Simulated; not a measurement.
# PdPt3: a trial structure relaxed

Aim: relax a trial structure of PdPt3 and see where it ends.

Computed with an electronic-structure code (DFT PBE, scalar-relativistic, plane waves, PAW, unless a step's input says otherwise).

**1. Starting point**

Symmetry: P6/mmm, No. 191, hexagonal system. The conventional cell has a = 4.699 Å, b = 4.699 Å, c = 3.810 Å, α = 90.00°, β = 90.00°, γ = 120.00°. Around Pd (site symmetry 6/mmm) lie 6 Pt at 2.35 Å. Around Pt (site symmetry mmm) lie 4 Pt at 2.35 Å and 2 Pd at 2.35 Å.

Coordinates:

```xyz
4
Lattice="4.6994 0.0000 0.0000 -2.3497 4.0698 0.0000 0.0000 0.0000 3.8101" Properties=species:S:1:pos:R:3 pbc="T T T"
Pd    0.0000    0.0000    0.0000
Pt    2.3497    0.0000    0.0000
Pt   -1.1748    2.0349    0.0000
Pt    1.1748    2.0349    0.0000
```

Recipe of the guess: random cell by space group and Wyckoff sites (P6/mmm, No. 191). Its size is a rough estimate.

**2. Probe: one point on a coarse mesh**

File input.yaml:

```yaml
crystal:
  lattice:
    - [4.69935087, 0.0, 0.0]
    - [-2.34967543, 4.06975723, 0.0]
    - [0.0, 0.0, 3.81013335]
  atoms:
    - { symbol: Pd, position: [0.0, 0.0, 0.0] }
    - { symbol: Pt, position: [0.5, 0.0, 0.0] }
    - { symbol: Pt, position: [0.0, 0.5, 0.0] }
    - { symbol: Pt, position: [0.5, 0.5, 0.0] }
basis:
  ecutwfc: 420
kpoints:
  mp_grid: { grid: [6, 6, 4] }
hamiltonian:
  xc: pbe
scf:
  occupations: { method: gaussian, width: 0.1 }
  lower_state_search: "off"
output:
  forces: true
  stress: true
  eigenvalues: true
```

Run with:

```bash
$ dft run input.yaml --threads 1 --pin off --max-ram 2560MiB --backend cpu --events-out ev --progress --plain --runs-dir out
```

What it wrote (excerpt; [...] marks lines left out):

```text
[...]
SCF converged after 8 iterations
Free energy (F): -44533.684491 eV
[...]
E sigma→0 (E₀):  -44533.671082 eV
Entropy (-TS):   -0.026817 eV (-6.704 meV/atom)
Fermi energy:    17.372885 eV
[...]
--- Forces (eV/Å), atoms counted from 1 ---
  atom   1  Pd     0.00000000     0.00000000     0.00000000
  atom   2  Pt    -0.00000000     0.00000000     0.00000000
  atom   3  Pt     0.00000000     0.00000000     0.00000000
  atom   4  Pt    -0.00000000     0.00000000     0.00000000
[...]
--- Stress (GPa, compression-positive) ---
      116.089963       0.000000       0.000000
        0.000000     116.089963       0.000000
        0.000000       0.000000       0.090543
  P = ⅓ Tr σ = 77.4235 GPa (774.235 kbar)
--- Band table (eV; the first three rows and the last of 21) ---
[...]
```

It took 3.6 s on 1 thread of Intel Xeon Platinum 8259CL at 2.50GHz (Skylake/Cascade Lake), shared host; peak memory 0.42 GiB.

From the probe: pressure 77.4 GPa, largest force 0.00 eV/Å, gap on this mesh none (metal). A guess like this is first relaxed loosely on the coarse mesh.

**3. Coarse relaxation**

Edit input.yaml of step 2 so:

```diff
@@ -23 +23,6 @@
   eigenvalues: true
+relax:
+  adjacent_minimum: "off"
+  f_tol: 0.04
+  max_steps: 70
+  cell: { stress_tol: 0.4 }
```

Run with:

```bash
$ dft run input.yaml --threads 1 --pin off --max-ram 2560MiB --backend cpu --events-out ev --progress --plain --runs-dir out
```

What it wrote:

```text
Warning: RAYON_NUM_THREADS=1 ignored (pool sized by the plan → 1); use --threads N
Engine: dft, x86_64-unknown-linux-gnu
Pseudopotentials: kind: paw
Pseudopotential: Pd, paw, valence charge 18, recommended cutoff 420 eV (normal), Pd.paw
Pseudopotential: Pt, paw, valence charge 18, recommended cutoff 420 eV (normal), Pt.paw
Functional definition: PBE
  parameter kappa = 0.804
  parameter beta = 0.06672455060314922
  exchange = pbe_x(kappa = kappa, mu = beta*pi^2/3)
  correlation = pbe_c(beta = beta)
Crystal: 4 atoms, lattice volume = 72.870 Å³
Basis set: ecut = 420 eV, 1387 PW (Γ), exchange–correlation on 64×64×54 points (8 copies of the dense FFT grid, shifted against one another)
Bands: 44, of which v1, the nominal top of the filled ones, is band 36 counted from 1 (35 counted from 0)
Symmetry: 24 space group operations
Space group: P6/mmm (ITA 191), of the structure as read, at distance tolerance 4.2e-5 Å
k-points: 21 of 144
Non-local potential: Pd, projectors of the file, l = 0: 2, l = 1: 2, l = 2: 2, l = 3: 1
Non-local potential: Pt, projectors of the file, l = 0: 3, l = 1: 2, l = 2: 2, l = 3: 1
PAW form: soft (Blöchl's): semilocal exchange-correlation on the pseudo side does not see the compensation charge
PAW one-centre angular grid: Pd, 590 points (default); XC on 64 Gauss nodes
PAW one-centre angular grid: Pt, 590 points (default); XC on 64 Gauss nodes
Initial density: superposition of atomic densities (neutral atoms: chi_scale 0, normalization atom), corrected by the library's trained network
Initial wavefunctions: pseudopotential atomic-orbital guess
Functional: x = pbe(κ = 0.804, μ = 0.2195149727645171), c = pbe(β = 0.06672455060314922)
SCF iter   1: F=—  HF=-44533.735273 eV  |F-HF|=—  |Δ(HF+E_count)|=         —  Δρ=2.11e-2  dr2=1.45e-1  ethr=1.77e-3  ⟨swp⟩=5.8  Hψ=3430  notcnv=0  defer=10
preconditioner: auto → LDOS  [metal: Δε(μ)=0.105 eV  Ē_g=9.447 eV  σ=0.100 eV  W_gap=0.46  n_scr=26 (ndim 8)  ℏωp=27.5 eV  f_vac=0.110  D(μ)=4.14/eV (n_scr^D=44)  β→1.0]
SCF iter   2: F=—  HF=-44533.716559 eV  |F-HF|=—  |Δ(HF+E_count)|=   1.87e-2  Δρ=1.38e-2  dr2=9.14e-2  ethr=2.01e-4  ⟨swp⟩=2.1  Hψ=1888  notcnv=0  defer=49
SCF iter   3: F=—  HF=-44533.684640 eV  |F-HF|=—  |Δ(HF+E_count)|=   3.19e-2  Δρ=1.41e-3  dr2=1.15e-3  ethr=1.27e-4  ⟨swp⟩=2.0  Hψ=1405  notcnv=0  defer=49
SCF iter   4: F=—  HF=-44533.684518 eV  |F-HF|=—  |Δ(HF+E_count)|=   1.22e-4  Δρ=4.22e-4  dr2=1.28e-4  ethr=1.60e-6  ⟨swp⟩=2.0  Hψ=1375  notcnv=0  defer=44
SCF iter   5: F=—  HF=-44533.684509 eV  |F-HF|=—  |Δ(HF+E_count)|=   9.82e-6  Δρ=1.66e-4  dr2=2.82e-5  ethr=1.78e-7  ⟨swp⟩=1.2  Hψ=939  notcnv=0  defer=44
SCF iter   6: F=—  HF=-44533.684491 eV  |F-HF|=—  |Δ(HF+E_count)|=   1.74e-5  Δρ=5.15e-5  dr2=2.91e-6  ethr=3.92e-8  ⟨swp⟩=1.2  Hψ=901  notcnv=0  defer=44
SCF iter   7: F=—  HF=-44533.684491 eV  |F-HF|=—  |Δ(HF+E_count)|=   3.48e-7  Δρ=1.56e-5  dr2=1.44e-7  ethr=4.04e-9  ⟨swp⟩=1.6  Hψ=912  notcnv=0  defer=44
SCF iter   8: F=-44533.684491 eV  HF=-44533.684491 eV  |F-HF|=8.15e-10  |Δ(HF+E_count)|=   1.40e-8  Δρ=2.74e-6  dr2=2.55e-9  ethr=1.39e-10  ⟨swp⟩=9.6  Hψ=3485  notcnv=0
SCF 1 converged in 8 iterations: F = -44533.684491 eV  dr2 = 2.55e-9
relax step   1: F+E_penalty+E_count = -44533.68449073 eV  Δ(F+E_penalty+E_count) = +0.000e0 eV  max|allowed force component| = 7.889e-30 eV/Å  Δτ_max = 0.0000 Å  P = +77.423 GPa  Ω = 72.870 Å³  (8 SCF iters, dr2 threshold 1.00e-7 eV, accepted)
Crystal: 4 atoms, lattice volume = 80.152 Å³
Basis set: ecut = 420 eV, 1591 PW (Γ), exchange–correlation on 64×64×54 points (8 copies of the dense FFT grid, shifted against one another)
Initial density: handed on by an earlier stage of this run
Initial wavefunctions: those handed on with the density
iter 1 solved again at ethr=1.99e-4 eV; its pass at ethr=3.10e-3 eV (dr2=1.44e-1 eV) is discarded
SCF iter   1: F=—  HF=-44537.248307 eV  |F-HF|=—  |Δ(HF+E_count)|=         —  Δρ=1.29e-2  dr2=1.41e-1  ethr=1.99e-4  ⟨swp⟩=1.4  Hψ=4515  notcnv=0
preconditioner: auto → LDOS  [metal: Δε(μ)=0.018 eV  Ē_g=8.460 eV  σ=0.100 eV  W_gap=0.10  n_scr=26 (ndim 8)  ℏωp=26.2 eV  f_vac=0.115  D(μ)=7.66/eV (n_scr^D=82)  β→1.0]
SCF iter   2: F=—  HF=-44537.243663 eV  |F-HF|=—  |Δ(HF+E_count)|=   4.64e-3  Δρ=8.47e-3  dr2=3.00e-2  ethr=1.96e-4  ⟨swp⟩=2.4  Hψ=1612  notcnv=0
SCF iter   3: F=—  HF=-44537.236363 eV  |F-HF|=—  |Δ(HF+E_count)|=   7.30e-3  Δρ=3.53e-3  dr2=1.49e-2  ethr=4.17e-5  ⟨swp⟩=2.5  Hψ=1678  notcnv=0
SCF iter   4: F=—  HF=-44537.235046 eV  |F-HF|=—  |Δ(HF+E_count)|=   1.32e-3  Δρ=1.77e-3  dr2=3.61e-3  ethr=2.07e-5  ⟨swp⟩=1.0  Hψ=1004  notcnv=0
SCF iter   5: F=—  HF=-44537.234627 eV  |F-HF|=—  |Δ(HF+E_count)|=   4.19e-4  Δρ=4.59e-4  dr2=3.24e-4  ethr=5.02e-6  ⟨swp⟩=1.0  Hψ=910  notcnv=0
SCF iter   6: F=—  HF=-44537.234606 eV  |F-HF|=—  |Δ(HF+E_count)|=   2.12e-5  Δρ=5.14e-5  dr2=2.64e-6  ethr=4.51e-7  ⟨swp⟩=1.0  Hψ=926  notcnv=0
SCF iter   7: F=-44537.234607 eV  HF=-44537.234607 eV  |F-HF|=2.07e-8  |Δ(HF+E_count)|=   6.12e-7  Δρ=9.51e-6  dr2=5.64e-8  ethr=5.56e-10  ⟨swp⟩=7.8  Hψ=3845  notcnv=0
SCF 2 converged in 7 iterations: F = -44537.234607 eV  dr2 = 5.64e-8
relax step   2: F+E_penalty+E_count = -44537.23460651 eV  Δ(F+E_penalty+E_count) = -3.550e0 eV  max|allowed force component| = 7.363e-30 eV/Å  Δτ_max = 0.0000 Å  P = +30.878 GPa  Ω = 80.152 Å³  energy of the carried Pulay correction = -5.901e-3 eV  (7 SCF iters, dr2 threshold 4.00e-7 eV, accepted)
Crystal: 4 atoms, lattice volume = 81.617 Å³
iter 1 solved again at ethr=3.16e-4 eV; its pass at ethr=3.10e-3 eV (dr2=2.28e-1 eV) is discarded
SCF iter   1: F=—  HF=-44538.465705 eV  |F-HF|=—  |Δ(HF+E_count)|=         —  Δρ=1.83e-2  dr2=2.19e-1  ethr=3.16e-4  ⟨swp⟩=1.5  Hψ=4326  notcnv=0
preconditioner: auto → LDOS  [metal: Δε(μ)=0.007 eV  Ē_g=7.891 eV  σ=0.100 eV  W_gap=0.04  n_scr=26 (ndim 8)  ℏωp=26.0 eV  f_vac=0.059  D(μ)=11.53/eV (n_scr^D=154)  β→1.0]
SCF iter   2: F=—  HF=-44538.486560 eV  |F-HF|=—  |Δ(HF+E_count)|=   2.09e-2  Δρ=1.94e-2  dr2=1.63e-1  ethr=3.05e-4  ⟨swp⟩=2.3  Hψ=1637  notcnv=0
SCF iter   3: F=—  HF=-44538.440349 eV  |F-HF|=—  |Δ(HF+E_count)|=   4.62e-2  Δρ=3.13e-3  dr2=1.17e-2  ethr=2.26e-4  ⟨swp⟩=1.7  Hψ=1329  notcnv=0  defer=10
SCF iter   4: F=—  HF=-44538.439446 eV  |F-HF|=—  |Δ(HF+E_count)|=   9.03e-4  Δρ=1.46e-3  dr2=2.90e-3  ethr=1.63e-5  ⟨swp⟩=1.6  Hψ=1122  notcnv=0  defer=10
SCF iter   5: F=—  HF=-44538.439167 eV  |F-HF|=—  |Δ(HF+E_count)|=   2.79e-4  Δρ=4.92e-4  dr2=3.10e-4  ethr=4.02e-6  ⟨swp⟩=1.2  Hψ=925  notcnv=0  defer=10
SCF iter   6: F=—  HF=-44538.439161 eV  |F-HF|=—  |Δ(HF+E_count)|=   5.19e-6  Δρ=1.79e-4  dr2=1.57e-5  ethr=4.31e-7  ⟨swp⟩=2.1  Hψ=1057  notcnv=0  defer=10
SCF iter   7: F=—  HF=-44538.439161 eV  |F-HF|=—  |Δ(HF+E_count)|=   5.95e-7  Δρ=3.73e-5  dr2=1.53e-6  ethr=2.18e-8  ⟨swp⟩=2.4  Hψ=1412  notcnv=0  defer=10
SCF iter   8: F=-44538.439161 eV  HF=-44538.439161 eV  |F-HF|=8.65e-8  |Δ(HF+E_count)|=  4.51e-10  Δρ=1.21e-5  dr2=1.20e-7  ethr=5.56e-10  ⟨swp⟩=8.2  Hψ=3403  notcnv=0
SCF 3 converged in 8 iterations: F = -44538.439161 eV  dr2 = 1.20e-7
relax step   3: F+E_penalty+E_count = -44538.43916081 eV  Δ(F+E_penalty+E_count) = -1.205e0 eV  max|allowed force component| = 7.573e-29 eV/Å  Δτ_max = 0.0000 Å  P = +10.899 GPa  Ω = 81.617 Å³  energy of the carried Pulay correction = -8.525e-3 eV  (8 SCF iters, dr2 threshold 4.00e-7 eV, accepted)
[... from here on, the SCF cycles and remarks between the steps are left out ...]
relax step   4: F+E_penalty+E_count = -44539.02303407 eV  Δ(F+E_penalty+E_count) = -5.839e-1 eV  max|allowed force component| = 2.840e-29 eV/Å  Δτ_max = 0.0000 Å  P = +1.724 GPa  Ω = 80.548 Å³  energy of the carried Pulay correction = -9.200e-3 eV  (7 SCF iters, dr2 threshold 4.00e-7 eV, accepted)
relax step   5: F+E_penalty+E_count = -44539.73107405 eV  Δ(F+E_penalty+E_count) = -7.080e-1 eV  max|allowed force component| = 5.575e-29 eV/Å  Δτ_max = 0.0000 Å  P = -3.064 GPa  Ω = 77.742 Å³  energy of the carried Pulay correction = -8.457e-3 eV  (7 SCF iters, dr2 threshold 4.00e-7 eV, accepted)
relax step   6: F+E_penalty+E_count = -44540.54912979 eV  Δ(F+E_penalty+E_count) = -8.181e-1 eV  max|allowed force component| = 1.394e-29 eV/Å  Δτ_max = 0.0000 Å  P = -5.951 GPa  Ω = 74.362 Å³  energy of the carried Pulay correction = -7.134e-3 eV  (6 SCF iters, dr2 threshold 4.00e-7 eV, accepted)
relax step   7: F+E_penalty+E_count = -44541.33748196 eV  Δ(F+E_penalty+E_count) = -7.884e-1 eV  max|allowed force component| = 3.893e-29 eV/Å  Δτ_max = 0.0000 Å  P = -6.372 GPa  Ω = 70.637 Å³  energy of the carried Pulay correction = -5.366e-3 eV  (6 SCF iters, dr2 threshold 4.00e-7 eV, accepted)
relax step   8: F+E_penalty+E_count = -44541.87721981 eV  Δ(F+E_penalty+E_count) = -5.397e-1 eV  max|allowed force component| = 3.326e-29 eV/Å  Δτ_max = 0.0000 Å  P = -1.275 GPa  Ω = 66.577 Å³  energy of the carried Pulay correction = -3.102e-3 eV  (6 SCF iters, dr2 threshold 4.00e-7 eV, accepted)
relax step   9: F+E_penalty+E_count = -44541.92159069 eV  Δ(F+E_penalty+E_count) = -4.437e-2 eV  max|allowed force component| = 5.141e-29 eV/Å  Δτ_max = 0.0000 Å  P = -2.190 GPa  Ω = 66.384 Å³  energy of the carried Pulay correction = -3.414e-3 eV  (6 SCF iters, dr2 threshold 4.00e-7 eV, accepted)
relax step  10: F+E_penalty+E_count = -44541.92765952 eV  Δ(F+E_penalty+E_count) = -6.069e-3 eV  max|allowed force component| = 1.083e-28 eV/Å  Δτ_max = 0.0000 Å  P = +0.185 GPa  Ω = 65.729 Å³  energy of the carried Pulay correction = -2.790e-3 eV  (6 SCF iters, dr2 threshold 4.00e-7 eV, accepted)
relax step  11: F+E_penalty+E_count = -44541.95866220 eV  Δ(F+E_penalty+E_count) = -3.100e-2 eV  max|allowed force component| = 9.992e-29 eV/Å  Δτ_max = 0.0000 Å  P = +1.240 GPa  Ω = 65.729 Å³  stress off target by 1.79e0 GPa  SCF on the basis re-selected at this cell (its energy is not comparable with the rows above)  (6 SCF iters)
relax step  12: F+E_penalty+E_count = -44541.96061189 eV  Δ(F+E_penalty+E_count) = -1.950e-3 eV  max|allowed force component| = 2.251e-28 eV/Å  Δτ_max = 0.0000 Å  P = +0.135 GPa  Ω = 66.053 Å³  energy of the carried Pulay correction = -1.577e-4 eV  (6 SCF iters, dr2 threshold 4.00e-7 eV, accepted)
iter 1 solved again at ethr=2.64e-8 eV; its pass at ethr=3.10e-3 eV (dr2=1.90e-5 eV) is discarded
SCF iter   1: F=—  HF=-44541.960805 eV  |F-HF|=—  |Δ(HF+E_count)|=         —  Δρ=5.92e-5  dr2=7.71e-8  ethr=2.64e-8  ⟨swp⟩=3.8  Hψ=5707  notcnv=0
preconditioner: auto → Kerker (q_TF=auto, 2.768 Å⁻¹)  [metal: Δε(μ)=0.057 eV  Ē_g=8.580 eV  σ=0.100 eV  W_gap=0.32  n_scr=32 (ndim 8)  ℏωp=28.9 eV  f_vac=0.000  D(μ)=3.99/eV (n_scr^D=32)]
SCF iter   2: F=—  HF=-44541.960766 eV  |F-HF|=—  |Δ(HF+E_count)|=   3.93e-5  Δρ=3.01e-5  dr2=2.03e-8  ethr=1.07e-10  ⟨swp⟩=2.2  Hψ=1481  notcnv=0
iter 3 did not close the SCF: its close was put off for the readings that it lacked (scf_convergence_deferred on its scf_iter line)
SCF iter   3: F=-44541.960768 eV  HF=-44541.960768 eV  |F-HF|=1.19e-9  |Δ(HF+E_count)|=   2.01e-6  Δρ=1.08e-6  dr2=3.43e-10  ethr=2.81e-11  ⟨swp⟩=2.1  Hψ=1642  notcnv=0
iter 4 did not close the SCF: its close was put off for the readings that it lacked (scf_convergence_deferred on its scf_iter line)
SCF iter   4: F=-44541.960768 eV  HF=-44541.960768 eV  |F-HF|=3.64e-11  |Δ(HF+E_count)|=   1.28e-9  Δρ=2.82e-7  dr2=1.00e-10  ethr=1.00e-12  ⟨swp⟩=1.0  Hψ=924  notcnv=0
iter 5 did not close the SCF: its close was put off for the readings that it lacked (scf_convergence_deferred on its scf_iter line)
SCF iter   5: F=-44541.960768 eV  HF=-44541.960768 eV  |F-HF|=0.00e0  |Δ(HF+E_count)|=  7.28e-12  Δρ=9.31e-8  dr2=1.48e-11  ethr=1.00e-12  ⟨swp⟩=1.0  Hψ=924  notcnv=0
iter 6 did not close the SCF: its close was put off for the readings that it lacked (scf_convergence_deferred on its scf_iter line)
SCF iter   6: F=-44541.960768 eV  HF=-44541.960768 eV  |F-HF|=0.00e0  |Δ(HF+E_count)|=  7.28e-12  Δρ=2.66e-8  dr2=8.49e-13  ethr=1.00e-12  ⟨swp⟩=1.0  Hψ=924  notcnv=0
SCF iter   7: F=-44541.960768 eV  HF=-44541.960768 eV  |F-HF|=7.28e-12  |Δ(HF+E_count)|=    0.00e0  Δρ=7.69e-9  dr2=2.73e-14  ethr=1.00e-12  ⟨swp⟩=1.0  Hψ=1932  notcnv=0
SCF 13 converged in 7 iterations: F = -44541.960768 eV  dr2 = 2.73e-14
relax step  13: F+E_penalty+E_count = -44541.96076792 eV  Δ(F+E_penalty+E_count) = -1.560e-4 eV  max|allowed force component| = 6.942e-29 eV/Å  Δτ_max = 0.0000 Å  P = +0.132 GPa  Ω = 66.053 Å³  stress off target by 1.99e-1 GPa  SCF on the basis re-selected at this cell (its energy is not comparable with the rows above)  (7 SCF iters)
basis re-selected at this cell: Δ(F+E_penalty+E_count) = -1.560e-4 eV, ΔP = -0.003 GPa vs the last step (what re-selecting the basis moved, of the pressure what is left beyond the Pulay correction that the steps carried, after the strain that the cell walked since its last selection, with what the two solves' SCF thresholds leave and, on support functions, any second-order correction that the steps lacked; it is no measure of the basis error at this ecutwfc). This SCF's stress stands 1.99e-1 GPa from its target on what of the cell is left free (relax.cell.stress_tol is 4.00e-1 GPa) and its largest allowed force component is 6.94e-29 eV/Å (relax.f_tol is 4.00e-2 eV/Å): within both
SCF converged after 7 iterations
Free energy (F): -44541.960768 eV
Harris-Foulkes:  -44541.960768 eV  (|F-HF|=7.28e-12)
Internal energy: -44541.940795 eV  (E = F + TS)
E sigma→0 (E₀):  -44541.950781 eV
Entropy (-TS):   -0.019973 eV (-4.993 meV/atom)
Fermi energy:    19.642322 eV
--- Per-component energies (eV) ---
  E_band       = -704.130726
  E_kinetic    = 2424.997465
  E_local      = -6858.414774  (includes V_loc(G=0)·N_el)
  E_nonlocal   = 815.198902
  E_hartree    = 2615.088629
  E_xc         = -953.732719
  E_vxc        = -1119.658992  (∫ρ·V_xc dr)
  E_paw        = -32112.304655  (= ΣΔE_a)
  E_vpaw       = -1196.431347  (= ΣTr[D̂ρ^β])
  E_aug_tail   = 0.000767  (compensation charges beyond the density's cutoff)
  E_ewald      = -10472.774409
  E_smearing   = -0.019973  (= −TS)
  E_closure    = 0.000000  (closes the sum)
  Σ components = -44541.960768   (vs F -44541.960768, Δ=0.00e0)
--- Forces (eV/Å), atoms counted from 1 ---
  atom   1  Pd    -0.00000000    -0.00000000     0.00000000
  atom   2  Pt     0.00000000     0.00000000     0.00000000
  atom   3  Pt     0.00000000     0.00000000     0.00000000
  atom   4  Pt    -0.00000000    -0.00000000     0.00000000
  max |Σ_I F_I| component: 5.89e-29 eV/Å
--- Stress (GPa, compression-positive) ---
        0.199197       0.000000       0.000000
        0.000000       0.199197       0.000000
        0.000000       0.000000      -0.003589
  P = ⅓ Tr σ = 0.1316 GPa (1.316 kbar)
--- Band table (eV; the first three rows and the last of 21) ---
  k-point 0: bands = ["-78.4987", "-78.4728", "-78.4728", "-64.5385", "-33.0584", "-32.8443", "-32.8443", "-32.5897", "-32.5852", "-32.5852", "-32.4021", "-32.3608", "-32.3608", "-30.3126", "-30.3126", "-29.9567", "11.0904", "13.4847", "13.4847", "13.5234", "14.0405", "14.7704", "14.7704", "15.7193", "16.5393", "16.5393", "17.5795", "17.6982", "17.6982", "19.3438", "19.3438", "19.6140", "19.8451", "19.9866", "19.9866", "20.1826", "20.1826", "20.2257", "20.2257", "20.5784", "25.2938", "25.2938", "26.4496", "33.5093"]
  k-point 1: bands = ["-78.4872", "-78.4615", "-78.4615", "-64.5226", "-33.0349", "-32.8227", "-32.8227", "-32.6197", "-32.5717", "-32.5717", "-32.5713", "-32.5675", "-32.5675", "-30.2967", "-30.2967", "-30.1262", "12.2972", "13.9463", "13.9463", "13.9693", "15.0446", "15.3857", "15.3857", "15.7062", "16.7221", "16.7221", "17.2962", "17.2962", "17.7021", "18.2903", "18.2903", "18.3802", "19.0152", "19.0152", "20.2991", "20.2991", "20.6607", "22.8066", "23.0456", "23.0456", "25.4197", "25.4197", "26.3132", "28.7183"]
  k-point 2: bands = ["-78.4757", "-78.4502", "-78.4502", "-64.5065", "-33.0114", "-32.8323", "-32.8010", "-32.8010", "-32.7779", "-32.7779", "-32.5529", "-32.5498", "-32.5498", "-30.2931", "-30.2808", "-30.2808", "13.3476", "13.7158", "14.1279", "14.1279", "14.3703", "14.3703", "14.4411", "16.9128", "16.9128", "17.3854", "17.4083", "17.4083", "18.2211", "18.2211", "18.9604", "20.3705", "20.3705", "20.6509", "20.7444", "21.4022", "21.4022", "24.0429", "24.7741", "25.1253", "25.1253", "25.5216", "25.5216", "25.8564"]
  k-point 20: bands = ["-78.4629", "-78.4629", "-78.4502", "-64.5066", "-32.8357", "-32.8357", "-32.8050", "-32.8050", "-32.7780", "-32.7152", "-32.6246", "-32.6218", "-32.6218", "-30.2934", "-30.2925", "-30.2925", "14.8659", "14.8659", "14.9159", "15.3610", "15.3610", "15.6819", "15.6819", "15.9000", "16.1431", "16.1431", "16.4018", "17.0420", "17.0420", "17.3049", "17.4601", "17.4601", "19.4287", "19.4287", "19.5266", "20.6724", "23.7506", "23.7506", "24.3178", "24.4168", "24.4168", "24.5161", "28.2939", "31.5644"]
--- Relaxed structure (11 steps of the walk, 11 accepted, 2 SCFs on fresh bases) ---
  F+E_penalty+E_count = -44541.96076792 eV   max|allowed force component| = 6.942e-29 eV/Å   (the final SCF, on the basis selected at the relaxed cell)
  cell:  # Å, volume = 66.0532 Å³
    - [5.382427791177284, -3.306356864181389e-9, 0.0]
    - [-2.6912138927252536, 4.6613192028480706, 0.0]
    - [0.0, 0.0, 2.632731839773404]
  atoms:
    - { symbol: Pd, position: [-1.5010971822790165e-35, -1.9797664651188763e-35, 0.0] }
    - { symbol: Pt, position: [0.5000000000000001, -5.169878828456423e-26, 0.0] }
    - { symbol: Pt, position: [0.0, 0.5, 0.0] }
    - { symbol: Pt, position: [0.5000000000000001, 0.5000000000000001, 0.0] }
```

It took 47 s on 1 thread of Intel Xeon Platinum 8259CL at 2.50GHz (Skylake/Cascade Lake), shared host; peak memory 0.44 GiB.

Step by step:

```csv
step,energy from step 1 (eV/cell),largest force component (eV/Å),pressure (GPa),volume (Å³)
1,0.0000,0.0000,77.42,72.87
2,-3.5501,0.0000,30.88,80.15
3,-4.7547,0.0000,10.90,81.62
4,-5.3385,0.0000,1.72,80.55
5,-6.0466,0.0000,-3.06,77.74
6,-6.8646,0.0000,-5.95,74.36
7,-7.6530,0.0000,-6.37,70.64
8,-8.1927,0.0000,-1.28,66.58
9,-8.2371,0.0000,-2.19,66.38
10,-8.2432,0.0000,0.19,65.73
11,-8.2742,0.0000,1.24,65.73
12,-8.2761,0.0000,0.13,66.05
13,-8.2763,0.0000,0.13,66.05
```

Step 1 is the start. Steps 11, 13 each repeat the geometry before them on a plane-wave basis chosen anew, so the energy can jump there without any move.

|  | before | after | change |
| --- | --- | --- | --- |
| a (Å) | 4.699 | 5.382 | +14.5 % |
| b (Å) | 4.699 | 5.382 | +14.5 % |
| c (Å) | 3.810 | 2.633 | -30.9 % |
| volume (Å³/atom) | 18.22 | 16.51 | -9.4 % |
| shortest distance (Å) | 2.350 | 2.633 | +12.0 % |
| space group (0.01 Å) | P6/mmm | P6/mmm | same |

Forces and stress were held to the start's 24 operations: a distortion of lower symmetry was not tested.

(Continued in part 2 of 3.)
